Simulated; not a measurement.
# Sc3AlN: lattice vibrations and screening, part 4 of 4

Aim: for Sc3AlN, find the equilibrium cell, compute its response, tighten the relaxation for response calculations, get the zone-centre modes and read the electric field gradients at the nuclei.

DFT PBE, scalar-relativistic, plane waves, PAW. This is a trial structure built by rule; it need not be a known or stable form of this composition.

## (7) Phonons at the zone centre

input.yaml

```yaml
crystal:
  lattice:
    - [4.4175728337, 0.0, 0.0]
    - [0.0, 4.4175728337, 0.0]
    - [0.0, 0.0, 4.4175728337]
  atoms:
    - { symbol: Sc, position: [0.5, 0.5, 0.0] }
    - { symbol: Sc, position: [0.0, 0.5, 0.5] }
    - { symbol: Sc, position: [0.5, 0.0, 0.5] }
    - { symbol: Al, position: [0.0, 0.0, 0.0] }
    - { symbol: "N", position: [0.5, 0.5, 0.5] }
basis:
  ecutwfc: 420
kpoints:
  mp_grid: { grid: [8, 8, 8] }
hamiltonian:
  xc: pbe
scf:
  occupations: { method: fermi_dirac, width: 0.15 }
output:
  eigenvalues: true
phonons:
  method: dfpt
  eigenvectors: true
```

Started as:

```sh
$ dft run input.yaml --threads 2 --pin off --max-ram 7168MiB --backend cpu --events-out ev --progress --plain --runs-dir out
```

What it wrote:

```text
Warning: RAYON_NUM_THREADS=2 ignored (pool sized by the plan → 2); use --threads N
band count auto-derived: 27 (N_el = 41.0; filled up to band 21; 26 by the electrons, moments and atoms)
zone centre: on kpoints.mp_grid the ground state, and the responses unless they are solved on pairs of k-points, stand on 125 of the mesh's 512 k-points, reduced under 8 symmetry operations, with k and −k counted as one. Each operation leaves every solved displacement unchanged or reverses it
Engine: dft, aarch64-unknown-linux-gnu
Pseudopotentials: kind: paw
Pseudopotential: Sc, paw, valence charge 11, recommended cutoff 420 eV (normal), Sc.paw
Pseudopotential: Al, paw, valence charge 3, recommended cutoff 420 eV (normal), Al.paw
Pseudopotential: N, paw, valence charge 5, recommended cutoff 420 eV (normal), N.paw
Functional definition: PBE
  parameter kappa = 0.804
  parameter beta = 0.06672455060314922
  exchange = pbe_x(kappa = kappa, mu = beta*pi^2/3)
  correlation = pbe_c(beta = beta)
Crystal: 5 atoms, lattice volume = 86.209 Å³
Basis set: ecut = 420 eV, 1743 PW (Γ), exchange–correlation on 60×60×60 points (8 copies of the dense FFT grid, shifted against one another)
Bands: 27, of which v1, the nominal top of the filled ones, is band 21 counted from 1 (20 counted from 0)
Symmetry: 48 space group operations
k-points: 125 of 512 (irreducible under 8 space group operations)
Non-local potential: Sc, projectors of the file, l = 0: 3, l = 1: 2, l = 2: 3, l = 3: 1
Non-local potential: Al, projectors of the file, l = 0: 2, l = 1: 2, l = 2: 1
Non-local potential: N, projectors of the file, l = 0: 2, l = 1: 2, l = 2: 1
PAW form: soft (Blöchl's): semilocal exchange-correlation on the pseudo side does not see the compensation charge
PAW one-centre angular grid: Sc, 590 points (default); XC on 64 Gauss nodes
PAW one-centre angular grid: Al, 110 points (default); XC on 64 Gauss nodes
PAW one-centre angular grid: N, 110 points (default); XC on 64 Gauss nodes
Initial density: superposition of atomic densities (neutral atoms: chi_scale 0, normalization atom), corrected by the library's trained network
Initial wavefunctions: pseudopotential atomic-orbital guess
Functional: x = pbe(κ = 0.804, μ = 0.2195149727645171), c = pbe(β = 0.06672455060314922)
SCF iter   1: F=—  HF=-7334.426727 eV  |F-HF|=—  |Δ(HF+E_count)|=         —  Δρ=1.64e-3  dr2=5.96e-3  ethr=1.77e-3  ⟨swp⟩=4.9  Hψ=14566  notcnv=0
preconditioner: auto → Kerker (q_TF=auto, 2.410 Å⁻¹)  [metal: Δε(μ)=0.062 eV  Ē_g=5.911 eV  σ=0.150 eV  W_gap=0.10  n_scr=18 (ndim 8)  ℏωp=16.5 eV  f_vac=0.000  D(μ)=2.26/eV (n_scr^D=18)]
SCF iter   2: F=—  HF=-7334.425506 eV  |F-HF|=—  |Δ(HF+E_count)|=   1.22e-3  Δρ=9.50e-4  dr2=2.16e-3  ethr=1.45e-5  ⟨swp⟩=1.2  Hψ=4408  notcnv=0
SCF iter   3: F=—  HF=-7334.425079 eV  |F-HF|=—  |Δ(HF+E_count)|=   4.28e-4  Δρ=2.16e-4  dr2=1.09e-4  ethr=5.27e-6  ⟨swp⟩=2.0  Hψ=4284  notcnv=0
SCF iter   4: F=—  HF=-7334.425052 eV  |F-HF|=—  |Δ(HF+E_count)|=   2.64e-5  Δρ=1.55e-4  dr2=1.80e-5  ethr=2.66e-7  ⟨swp⟩=2.0  Hψ=4415  notcnv=0
SCF iter   5: F=—  HF=-7334.425047 eV  |F-HF|=—  |Δ(HF+E_count)|=   4.98e-6  Δρ=3.68e-5  dr2=8.87e-7  ethr=4.38e-8  ⟨swp⟩=2.0  Hψ=4218  notcnv=0
SCF iter   6: F=—  HF=-7334.425047 eV  |F-HF|=—  |Δ(HF+E_count)|=   9.08e-8  Δρ=7.16e-6  dr2=3.08e-8  ethr=2.16e-9  ⟨swp⟩=2.0  Hψ=4375  notcnv=0
SCF iter   7: F=—  HF=-7334.425047 eV  |F-HF|=—  |Δ(HF+E_count)|=   7.77e-9  Δρ=1.15e-6  dr2=1.43e-9  ethr=7.50e-11  ⟨swp⟩=2.5  Hψ=5863  notcnv=0
SCF iter   8: F=—  HF=-7334.425047 eV  |F-HF|=—  |Δ(HF+E_count)|=  7.64e-11  Δρ=2.42e-7  dr2=7.81e-11  ethr=3.48e-12  ⟨swp⟩=2.7  Hψ=5252  notcnv=0
SCF iter   9: F=-7334.425047 eV  HF=-7334.425047 eV  |F-HF|=1.82e-12  |Δ(HF+E_count)|=  2.00e-11  Δρ=5.67e-8  dr2=3.10e-12  ethr=1.00e-12  ⟨swp⟩=5.0  Hψ=12595  notcnv=0
SCF 1 converged in 9 iterations: F = -7334.425047 eV  dr2 = 3.10e-12
DFPT response loops at Γ: preconditioner auto → Kerker (q_TF=auto, 2.410 Å⁻¹) (partly filled bands, converged f_vac=0.000); β = 1.00, the filter's whole step (`scf.mixing.beta` (0.50) is not read by the response loops under this deck's `scf.mixing.preconditioner`; to damp them name `kerker` or `kerker_dos`, under which they read `scf.mixing.beta`, and type it under 1.00, their step now; both keys bind the ground state too); Broyden in place of MSR1
SCF converged after 9 iterations
Free energy (F): -7334.425047 eV
Harris-Foulkes:  -7334.425047 eV  (|F-HF|=1.82e-12)
Internal energy: -7334.257722 eV  (E = F + TS)
E sigma→0 (E₀):  -7334.341385 eV
Entropy (-TS):   -0.167325 eV (-33.465 meV/atom)
Fermi energy:    10.510212 eV
--- Per-component energies (eV) ---
  E_band       = -443.942547
  E_kinetic    = 941.261502
  E_local      = -2974.700138  (includes V_loc(G=0)·N_el)
  E_nonlocal   = 302.514550
  E_hartree    = 1077.150799
  E_xc         = -415.797772
  E_vxc        = -496.875263  (∫ρ·V_xc dr)
  E_paw        = -3460.798941  (= ΣΔE_a)
  E_vpaw       = -370.444966  (= ΣTr[D̂ρ^β])
  E_aug_tail   = 0.000113  (compensation charges beyond the density's cutoff)
  E_ewald      = -2803.887836
  E_smearing   = -0.167325  (= −TS)
  E_closure    = 0.000000  (closes the sum)
  Σ components = -7334.425047   (vs F -7334.425047, Δ=0.00e0)
--- Band table (eV; the first three rows and the last of 125) ---
  k-point 0: bands = ["-38.9170", "-38.8066", "-38.8066", "-17.7592", "-17.7592", "-17.7592", "-17.4809", "-17.4809", "-17.4809", "-17.3280", "-17.3280", "-17.3280", "-4.4163", "3.9607", "7.5248", "7.5248", "7.5248", "9.4346", "9.4346", "9.9155", "9.9155", "9.9155", "11.9662", "11.9662", "11.9662", "12.7985", "12.7985"]
  k-point 1: bands = ["-38.9132", "-38.8103", "-38.8066", "-17.7497", "-17.7497", "-17.7468", "-17.4839", "-17.4839", "-17.4821", "-17.3490", "-17.3347", "-17.3347", "-4.3501", "4.0544", "7.2399", "7.4673", "7.4673", "9.2561", "9.5617", "9.8724", "9.8724", "9.9714", "11.7127", "11.9874", "11.9874", "12.6988", "13.0870"]
  k-point 2: bands = ["-38.9029", "-38.8205", "-38.8065", "-17.7244", "-17.7244", "-17.7099", "-17.4937", "-17.4937", "-17.4851", "-17.4065", "-17.3508", "-17.3508", "-4.1847", "4.2932", "6.6928", "7.3392", "7.3392", "8.5988", "9.7551", "9.7551", "9.9139", "10.1237", "11.6269", "12.1986", "12.1986", "12.4433", "13.6149"]
  k-point 124: bands = ["-38.8424", "-38.8424", "-38.8424", "-18.0695", "-17.7036", "-17.7036", "-17.7036", "-17.3468", "-17.3468", "-17.3468", "-17.3078", "-17.3078", "-2.9861", "5.1935", "5.1935", "5.1935", "5.7409", "9.2624", "9.2624", "9.2624", "11.0035", "11.0035", "11.0035", "11.8938", "11.8938", "11.8938", "13.2890"]
--- Phonons (Γ-DFPT): 4 representative perturbations + reference, on 125 of 512 k-points (Σ response iterations 12) ---
  k mesh reduced under 8 symmetry operations, with k and −k counted as one. Each operation leaves every solved displacement unchanged or reverses it
  ASR residual: 1.199e-3 → 0.000e0 eV/Å²; symmetrization residual: 8.812e-7 eV/Å²
  ASR residual per site (eV/Å²): 1.20e-3 1.20e-3 1.20e-3 2.65e-5 6.97e-4
  Γ frequencies (cm⁻¹): 0.00 0.00 0.00 215.87 215.87 215.87 231.21 231.21 231.21 282.96 282.96 282.96 484.21 484.21 484.21
  non-analytic LO–TO correction: not included (Born effective charges unavailable; polar crystals: no LO–TO splitting at Γ)
```

It took 76 s on 2 threads of Arm Neoverse V2, shared host; peak memory 1.3 GiB.

Optical levels at the zone centre, without the three acoustic modes (i: imaginary):

| cm⁻¹ | modes |
| --- | --- |
| 216 | 3 |
| 231 | 3 |
| 283 | 3 |
| 484 | 3 |

Displacements in the lowest optical mode (216 cm⁻¹), eigenvector over the root of the mass, scaled so that the longest move is 1. It is one member of a degenerate level, so its direction within the level is arbitrary.

| atom | x | y | z |
| --- | --- | --- | --- |
| Sc1 | -0.21 | -0.27 | 0.00 |
| Sc2 | 0.00 | 0.27 | 0.96 |
| Sc3 | 0.21 | 0.00 | -0.96 |
| Al4 | 0.00 | 0.00 | 0.00 |
| N5 | 0.00 | 0.00 | 0.00 |

Displacements in the highest mode (484 cm⁻¹), eigenvector over the root of the mass, scaled so that the longest move is 1. It is one member of a degenerate level, so its direction within the level is arbitrary.

| atom | x | y | z |
| --- | --- | --- | --- |
| Sc1 | 0.00 | 0.00 | -0.24 |
| Sc2 | 0.00 | 0.00 | -0.01 |
| Sc3 | 0.00 | 0.01 | -0.01 |
| Al4 | 0.00 | 0.00 | -0.07 |
| N5 | 0.00 | -0.04 | 1.00 |

## (8) Field gradients

Changes to input.yaml since step 7:

```diff
@@ -20,5 +20,11 @@
 output:
+  forces: true
+  stress: true
   eigenvalues: true
-phonons:
-  method: dfpt
-  eigenvectors: true
+  efg: {}
+checkpoint:
+  read: start.run
+  write: ck
+  compress: false
+  write_wavefunctions: false
+  write_every: 100000
```

Started as:

```sh
$ dft run input.yaml --threads 2 --pin off --max-ram 7168MiB --backend cpu --events-out ev --progress --plain --runs-dir out
```

What it wrote (excerpt; [...] marks lines left out):

```text
Warning: RAYON_NUM_THREADS=2 ignored (pool sized by the plan → 2); use --threads N
band count auto-derived: 27 (N_el = 41.0; filled up to band 21; 26 by the electrons, moments and atoms)
[...]
[... 3 set-up lines as earlier in the session ...]
[...]
  atom   2  Sc V_zz =    -7.310547   η = 0.0000   by run symmetry: allowed
            electrostatic potential = -2370.035952 V   contact ρ = none
  atom   3  Sc V_zz =    -7.310547   η = 0.0000   by run symmetry: allowed
            electrostatic potential = -2370.035952 V   contact ρ = none
[...]
            electrostatic potential = -1231.937649 V   contact ρ = none
[...]
            electrostatic potential = -516.392546 V   contact ρ = none
--- Band table (eV; the first three rows and the last of 35) ---
[... band rows left out ...]
[...]
```

Wall time 2.4 s (2 threads of Arm Neoverse V2, shared host); peak memory 0.41 GiB.

Field gradients at the distinct sites:

| atom | V_zz (10²¹ V/m²) | η |
| --- | --- | --- |
| Sc1 | -7.31 | 0.00 |
| Al4 | 0.000 | zero by symmetry |
| N5 | 0.000 | zero by symmetry |

## (9) Results

What follows sums up all 4 parts. Changes of volume or cell count from the first structure of part 1.

| quantity | value |
| --- | --- |
| relaxed cell | a = 4.418 Å, b = 4.418 Å, c = 4.418 Å, α = 90.00°, β = 90.00°, γ = 90.00° |
| space group (0.01 Å) | Pm-3m (No. 221) |
| volume | 17.24 Å³/atom |
| formation energy (elements from runs with the same settings, not shown) | -1.08 eV/atom |
| optical modes at Γ | 216 to 484 cm⁻¹ |
| largest V_zz, in size | 7.31 ×10²¹ V/m² at Sc |
| step 4, run with mp_grid.grid [12, 12, 12], mixing.algorithm msr1, mixing.beta 0.05, mixing.ndim 4 (against step 3) | -0.3 meV/atom |
| step 6, run with ecutwfc 29.4 Ry (against step 5) | +1.4 meV/atom |

What this shows: Relaxation raised the volume by 5.1 %. All optical modes at Γ are real, so no distortion that keeps the cell lowers the energy to second order; that says nothing of other wave vectors. Sc1 feels the strongest gradient, -7.31 ×10²¹ V/m². η is zero at all sites: each lies on an axis of threefold or higher symmetry, or has no gradient. A spin-polarised run here lost its starting moments, which speaks against magnetism, though one start doesn't rule it out. In a metal such response values depend on mesh and smearing, which were not converged here.
